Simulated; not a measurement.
# N on a two-dimensional sheet of SnO of the puckered type: a line through an energy map, part 2 of 4

One line of a two-coordinate grid on N on a two-dimensional sheet of SnO of the puckered type (4 atoms of substrate and one adsorbate in a 1 × 1 cell): position of N5 along the diagonal of the surface cell, from above Sn1 is varied, at height of N5 above the plane of Sn1 = 2.65 Å.

DFT PBE+D3(BJ), scalar-relativistic, plane waves, PAW.

### Step 5. Grid point (1.30 Å, 2.65 Å)

The input, input.yaml:

```yaml
crystal:
  lattice:
    - [3.935969795, 0.0, 0.0]
    - [0.0, 3.3768435155, 0.0]
    - [0.0, 0.0, 19.664022116]
  atoms:
    - { symbol: Sn, position: [0.1287884791, 0.25, 0.3388941528] }
    - { symbol: Sn, position: [0.6287884791, 0.75, 0.2034171837] }
    - { symbol: O, position: [0.4312115209, 0.75, 0.3050244387] }
    - { symbol: O, position: [0.9312115209, 0.25, 0.2372868979] }
    - { symbol: "N", position: [0.3787884791, 0.5, 0.4736580371], spin: 3.0 }
basis:
  ecutwfc: 420
kpoints:
  mp_grid: { grid: [7, 8, 1] }
hamiltonian:
  xc: pbe
  pseudopotentials: { kind: paw, paw: { folder: soft_1 } }
  dispersion: d3bj
scf:
  occupations: { method: gaussian, width: 0.05 }
output:
  forces: true
  eigenvalues: true
  populations: true
  write_density: true
  write_potential: true
  elf: true
  volumetric_format: npy
magnetization:
  spin_polarized: true
efield:
  axis: 3
  dipole_correction: true
  ramp_width: 0.04
```

The run is started by

```console
$ dft run input.yaml --threads 1 --pin off --max-ram 3072MiB --backend cpu --events-out ev --progress --plain --runs-dir out
```

What it wrote:

```text
[... 47 lines left out ...]
SCF 1 converged in 14 iterations: F = -13562.784752 eV  dr2 = 7.33e-9
WARN: The output density's exchange-correlation potential varies sharply where the density is thin. Do not read a vacuum level from v_tot or v_xc, or from such a field of the output density. On a cell that repeats whose density bears no net charge and no dipole along the vacuum's axis use v_es (v_loc + v_h of the components); under efield.dipole_correction with no amplitude use v_es + v_field, which holds any external_charges[].barrier, or the levels of the report's work_function block, which leave it out; under a non-zero efield.amplitude the vacuum is tilted and has no level; on a cell that repeats and bears such a dipole with no correction it is tilted too, and efield.dipole_correction with no amplitude gives each side of its ramp a level where efield: is served; in a cell that repeats whose density bears a net charge (total_charge, or a fill off its count) it is curved and has none; of a slab under crystal.periodic whose density bears no net charge use v_es, which has a level on each side, short of where the two are joined; of another it falls or rises all the way out and has none; of a slab beside external_charges read slab_vacuum_level instead, which it has where they leave it neutral. The grid or the basis barely resolves most such structure, and the values can differ between equally converged runs; as a rule a tighter scf.convergence.dr2_threshold does not remove it. Where the density itself ripples (under the LDA too) a higher basis.ecutwfc lessens it. The files hold the spikes' plane waves up to the density's cutoff. Files: v_tot_of_output_density and the like, and their columns of v_z.tsv (output.write_potential); v_xc_of_output_density and the like, and their columns of v_comp_z.tsv (output.write_potential_components). Measured: with its Gaussian average of σ = 0.25 Å subtracted twice, the exchange-correlation potential is over 0.1 eV at 321 of the grid points where the equally averaged density (valence and model cores) is under 1e-3 e/Å³, and 1.50 eV at the most among them, at an averaged density of 9.7e-4 e/Å³. The input density's (outcome.potential() and, of a run that writes arrays, v_tot and v_xc) is over 0.1 eV, so measured, at 278 points of its own thin density, 1.50 eV at the most. See output.write_potential in the manual, Limitations
SCF converged after 14 iterations
Magnetization: 3.0000 μB (24.0000 up, 21.0000 down)
Absolute magnetization: 3.0309 μB (∫|ρ↑−ρ↓|, with the PAW one-centre terms)
Spin contamination: 0.0061 ħ² per cell (⟨S²⟩ above its minimum at these occupations)
Per-site moments (μB) at R_I (Å): [(0.03064947679127461, 0.8844045710257744), (0.001561265988021985, 0.8844045717816779), (0.03764176786857696, 0.8844045717816779), (0.03951050793526372, 0.8844045710257744), (2.5845461497810183, 1.2169402399620686)]
Free energy (F): -13562.784752 eV
Harris-Foulkes:  -13562.784752 eV  (|F-HF|=1.77e-8)
Internal energy: -13562.784752 eV  (E = F + TS)
E sigma→0 (E₀):  -13562.784752 eV
Fermi energy:    -0.967317 eV
Dipole field:    D = -0.060871 V/Å  (p = -0.087919 e·Å, saw-weighted, corrected)
Work function:   Φ+ = 5.8048 eV   Φ− = 4.6078 eV
Levels:          The Fermi level and band energies are counted from a zero that moves with the ramp; work functions are not
--- Per-component energies (eV) ---
  E_band       = -627.272408
  E_kinetic    = 786.343006
  E_local      = -25684.858960  (includes V_loc(G=0)·N_el)
  E_nonlocal   = 433.873615
  E_hartree    = 12501.005835
  E_xc         = -449.309070
  E_vxc        = -411.150281  (∫ρ·V_xc dr)
  E_paw        = -9190.163067  (= ΣΔE_a)
  E_vpaw       = -751.082893  (= ΣTr[D̂ρ^β])
  E_aug_tail   = 0.002782  (compensation charges beyond the density's cutoff)
  E_efield     = 0.002676  (sawtooth field / dipole correction)
  E_vefield    = -2.412122  (∫n·V_field dr)
  E_ewald      = 8041.002069
  E_disp       = -0.683638  (pairwise vdW)
  E_smearing   = -0.000000  (= −TS)
  E_closure    = 0.000000  (closes the sum)
  Σ components = -13562.784752   (vs F -13562.784752, Δ=0.00e0)
--- Forces (eV/Å), atoms counted from 1 ---
  atom   1  Sn     0.08546828     0.01603383     0.28676353
  atom   2  Sn     0.00221274    -0.00110352     0.02119272
  atom   3  O     -0.01721746    -0.00930652     0.01577823
  atom   4  O     -0.04872972     0.01246312    -0.13061212
  atom   5  N     -0.02172984    -0.01808694    -0.19317289
  max |Σ_I F_I| component: 5.05e-5 eV/Å
--- Band table (eV; the first three rows and the last of 58) ---
  k-point 0 ↑: bands = ["-22.2976", "-21.9903", "-21.9231", "-21.8858", "-21.8617", "-21.8363", "-21.7984", "-21.7893", "-21.7577", "-21.7426", "-19.9616", "-18.1510", "-15.2528", "-8.6931", "-6.0581", "-5.4421", "-5.0480", "-4.8964", "-3.7700", "-3.6454", "-3.4379", "-3.0644", "-3.0315", "-1.6982", "1.9091", "2.6874", "3.4525", "4.0283", "4.3732"]
  k-point 1 ↑: bands = ["-22.2918", "-21.9809", "-21.9201", "-21.9153", "-21.8664", "-21.8362", "-21.7996", "-21.7892", "-21.7647", "-21.7558", "-19.8181", "-18.1415", "-15.2252", "-8.6941", "-6.1844", "-5.5946", "-5.2228", "-4.7725", "-3.7376", "-3.5557", "-3.4013", "-3.2474", "-2.9925", "-1.6827", "2.1138", "2.9603", "3.6696", "4.1825", "4.3078"]
  k-point 2 ↑: bands = ["-22.2857", "-22.0669", "-21.8988", "-21.8936", "-21.8716", "-21.8421", "-21.8125", "-21.7948", "-21.7737", "-21.7496", "-19.4529", "-18.1521", "-15.1573", "-8.7062", "-6.8880", "-5.4914", "-5.4497", "-4.4726", "-3.7063", "-3.6329", "-3.4748", "-3.3503", "-2.7267", "-1.6537", "2.1914", "3.0163", "3.4883", "4.0397", "4.7196"]
  k-point 28 ↓: bands = ["-22.1922", "-22.1265", "-21.8970", "-21.8821", "-21.8570", "-21.8459", "-21.7738", "-21.7632", "-21.7554", "-21.7453", "-19.0435", "-18.6697", "-10.9744", "-8.2142", "-7.7495", "-5.1009", "-4.8052", "-3.9249", "-3.7233", "-2.4470", "-2.3488", "-0.2404", "0.1794", "0.9799", "1.2822", "2.0188", "3.8257", "5.0396", "5.4830"]
--- Löwdin populations: 5 sites ---
  site symbol       q [e]    m [muB]
     0     Sn     13.0818     0.0841
     1     Sn     13.1523     0.0105
     2      O      6.7722     0.0368
     3      O      6.7760     0.0419
     4      N      5.0744     2.8250
  spilling = 0.003183 (of n_electrons = 45.000000)
```

It took 63 s on 1 thread of Arm Neoverse V2, shared host; peak memory 0.59 GiB.

This gives gap on the mesh 1.04 eV; ionisation potential 6.33 eV (top face), 5.13 eV (bottom face); electron affinity 5.29 eV (top face), 4.09 eV (bottom face); dipole along +c -0.088 e·Å per cell.

Plane-averaged electrostatic potential energy of an electron across the slab, counted from the valence-band top:

(z (Å), V (eV)): (0.00, 5.13), (0.29, 5.13), (0.58, 5.12), (0.87, 5.12), (1.17, 5.10), (1.46, 5.07), (1.75, 5.01), (2.04, 4.86), (2.33, 4.56), (2.91, 2.59), (3.20, -0.54), (3.50, -3.35), (3.79, -3.58), (4.08, -4.49), (4.37, -7.30), (4.66, -7.05), (4.95, -2.68), (5.24, 0.90), (5.54, -0.26), (5.83, -4.58), (6.12, -7.72), (6.41, -6.29), (6.70, -3.65), (6.99, -3.63), (7.28, -2.51), (7.87, 3.47), (8.16, 4.50), (8.45, 4.75), (8.74, 3.56), (9.03, 1.09), (9.32, 0.02), (9.61, 1.45), (9.90, 4.19), (10.20, 5.67), (10.49, 6.08), (10.78, 6.24), (11.07, 6.29), (11.36, 6.31), (11.65, 6.32), (11.94, 6.32), (12.24, 6.32), (12.82, 6.32), (13.11, 6.32), (13.40, 6.32), (13.69, 6.32), (13.98, 6.32), (14.27, 6.32), (14.57, 6.32), (14.86, 6.32), (15.15, 6.32)

Site by site:

```tsv
atom	moment in the atom's sphere (μB)	Löwdin electrons
Sn1	0.03	13.08
Sn2	0.00	13.15
O3	0.04	6.77
O4	0.04	6.78
N5	2.58	5.07
```

Density in a lattice plane of the grid's cell (edges 3.94 and 19.66 Å, at 0.250 of the third edge), which holds Sn and O.

Ten even steps from '0' (0.00 e/Å³) to '9' (9.44 e/Å³):
```
000000
000000
000000
000000
000000
000000
000000
000000
000000
000000
000000
000000
491000
010000
400003
000000
000000
000000
000000
000000
```
Columns run along the first of these edges and rows up along the second, over one cell in 6 and 20 even steps from the bottom left corner. Atoms in the plane (fractional): Sn at (0.13, 0.34), O at (0.93, 0.24).

ELF in the same plane.

Ten even steps from '0' (0.00) to '9' (0.80):
```
000000
000000
000000
000000
000000
000000
000000
000000
012200
069940
038820
864008
103115
222002
870059
950128
000110
000000
000000
000000
```
Columns run along the first of these edges and rows up along the second, over one cell in 6 and 20 even steps from the bottom left corner. Atoms in the plane (fractional): Sn at (0.13, 0.34), O at (0.93, 0.24).

Both are smooth fields of the valence electrons: close to the nuclei they are not physical.

Spin density (up less down) in a lattice plane of the grid's cell (edges 3.94 and 19.66 Å, at 0.250 of the third edge), which holds Sn and O.

Ten even steps from '0' (-0.01 e/Å³) to '9' (0.14 e/Å³):
```
000000
000000
000000
000000
000000
000000
000000
000000
000000
039610
029710
000000
100002
000000
400002
100001
000000
000000
000000
000000
```
Columns run along the first of these edges and rows up along the second, over one cell in 6 and 20 even steps from the bottom left corner. Atoms in the plane (fractional): Sn at (0.13, 0.34), O at (0.93, 0.24).

The highest ELF values outside the cores: 0.94 outside the outer layer, 2.0 Å from Sn; 0.89 in the shell around N, 0.7 Å from N; 0.86 beside O, off the lines to its neighbours, 0.6 Å from O.

### Step 6. The run at (1.94 Å, 2.65 Å)

Changes to input.yaml since step 5:

```diff
@@ -10,3 +10,3 @@
     - { symbol: O, position: [0.9312115209, 0.25, 0.2372868979] }
-    - { symbol: "N", position: [0.3787884791, 0.5, 0.4736580371], spin: 3.0 }
+    - { symbol: "N", position: [0.5037884791, 0.625, 0.4736580371], spin: 3.0 }
 basis:
@@ -25,6 +25,2 @@
   populations: true
-  write_density: true
-  write_potential: true
-  elf: true
-  volumetric_format: npy
 magnetization:
```

The run is started by

```console
$ dft run input.yaml --threads 1 --pin off --max-ram 3072MiB --backend cpu --events-out ev --progress --plain --runs-dir out
```

What it wrote:

```text
[... 46 lines left out ...]
SCF 1 converged in 14 iterations: F = -13562.761194 eV  dr2 = 1.29e-8
SCF converged after 14 iterations
Magnetization: 3.0000 μB (24.0000 up, 21.0000 down)
Absolute magnetization: 3.0160 μB (∫|ρ↑−ρ↓|, with the PAW one-centre terms)
Spin contamination: 0.0043 ħ² per cell (⟨S²⟩ above its minimum at these occupations)
Per-site moments (μB) at R_I (Å): [(0.021844579375828788, 0.8844045710257744), (0.0011214805227302497, 0.8844045717816779), (0.031711254502566524, 0.8844045717816779), (0.024063998738634827, 0.8844045710257744), (2.7297512921351514, 1.3559019686820777)]
Free energy (F): -13562.761194 eV
Harris-Foulkes:  -13562.761194 eV  (|F-HF|=1.26e-8)
Internal energy: -13562.761194 eV  (E = F + TS)
E sigma→0 (E₀):  -13562.761194 eV
Fermi energy:    -1.000040 eV
Dipole field:    D = -0.045760 V/Å  (p = -0.066094 e·Å, saw-weighted, corrected)
Work function:   Φ+ = 5.6562 eV   Φ− = 4.7563 eV
Levels:          The Fermi level and band energies are counted from a zero that moves with the ramp; work functions are not
--- Per-component energies (eV) ---
  E_band       = -623.236774
  E_kinetic    = 786.058113
  E_local      = -25672.764460  (includes V_loc(G=0)·N_el)
  E_nonlocal   = 433.953646
  E_hartree    = 12496.697676
  E_xc         = -449.221166
  E_vxc        = -411.017199  (∫ρ·V_xc dr)
  E_paw        = -9190.124901  (= ΣΔE_a)
  E_vpaw       = -751.039112  (= ΣTr[D̂ρ^β])
  E_aug_tail   = 0.002781  (compensation charges beyond the density's cutoff)
  E_efield     = 0.001512  (sawtooth field / dipole correction)
  E_vefield    = -1.814340  (∫n·V_field dr)
  E_ewald      = 8033.322445
  E_disp       = -0.686839  (pairwise vdW)
  E_smearing   = -0.000000  (= −TS)
  E_closure    = -0.000000  (closes the sum)
  Σ components = -13562.761194   (vs F -13562.761194, Δ=0.00e0)
--- Forces (eV/Å), atoms counted from 1 ---
  atom   1  Sn     0.06506202     0.00963723     0.22923738
  atom   2  Sn    -0.00299483    -0.00082675     0.02143932
  atom   3  O     -0.00828449     0.00108447    -0.03232638
  atom   4  O     -0.02758035     0.00538337    -0.06336561
  atom   5  N     -0.02618710    -0.01525976    -0.15497341
  max |Σ_I F_I| component: 1.86e-5 eV/Å
--- Band table (eV; the first three rows and the last of 58) ---
  k-point 0 ↑: bands = ["-22.1815", "-21.8740", "-21.8060", "-21.7691", "-21.7449", "-21.7199", "-21.6808", "-21.6726", "-21.6408", "-21.6257", "-19.8406", "-18.0282", "-15.3742", "-8.5728", "-5.9133", "-5.3193", "-4.9297", "-4.7884", "-3.7500", "-3.6333", "-3.5518", "-3.1692", "-2.9200", "-1.7184", "2.0272", "2.6220", "3.5238", "4.0115", "4.4457"]
  k-point 1 ↑: bands = ["-22.1755", "-21.8641", "-21.8036", "-21.7984", "-21.7497", "-21.7199", "-21.6827", "-21.6717", "-21.6482", "-21.6389", "-19.6970", "-18.0187", "-15.3470", "-8.5742", "-6.0444", "-5.4722", "-5.1043", "-4.6664", "-3.7571", "-3.5339", "-3.4593", "-3.3511", "-2.8941", "-1.7075", "2.2309", "2.8691", "3.7454", "4.1828", "4.3936"]
  k-point 2 ↑: bands = ["-22.1689", "-21.9492", "-21.7831", "-21.7771", "-21.7551", "-21.7260", "-21.6957", "-21.6784", "-21.6555", "-21.6328", "-19.3317", "-18.0295", "-15.2800", "-8.5871", "-6.7628", "-5.3606", "-5.3301", "-4.3739", "-3.7591", "-3.6994", "-3.4818", "-3.3264", "-2.6476", "-1.6985", "2.2624", "3.0805", "3.5831", "4.0270", "4.8143"]
  k-point 28 ↓: bands = ["-22.0801", "-22.0143", "-21.7832", "-21.7710", "-21.7449", "-21.7349", "-21.6593", "-21.6493", "-21.6410", "-21.6324", "-18.9376", "-18.5633", "-10.9579", "-8.1202", "-7.6569", "-4.9940", "-4.6990", "-3.8223", "-3.6222", "-2.3190", "-2.2418", "-0.1545", "0.0718", "0.8844", "1.3767", "2.0711", "3.9277", "4.8757", "5.5812"]
--- Löwdin populations: 5 sites ---
  site symbol       q [e]    m [muB]
     0     Sn     13.1103     0.0490
     1     Sn     13.1532     0.0068
     2      O      6.7718     0.0314
     3      O      6.7759     0.0256
     4      N      5.0481     2.8867
  spilling = 0.003128 (of n_electrons = 45.000000)
```

It took 58 s on 1 thread of Arm Neoverse V2, shared host; peak memory 0.6 GiB.

Read from this run: gap on the mesh 1.11 eV; ionisation potential 6.21 eV (top face), 5.31 eV (bottom face); electron affinity 5.10 eV (top face), 4.20 eV (bottom face); dipole along +c -0.066 e·Å per cell.

(Continued in part 3 of 4.)
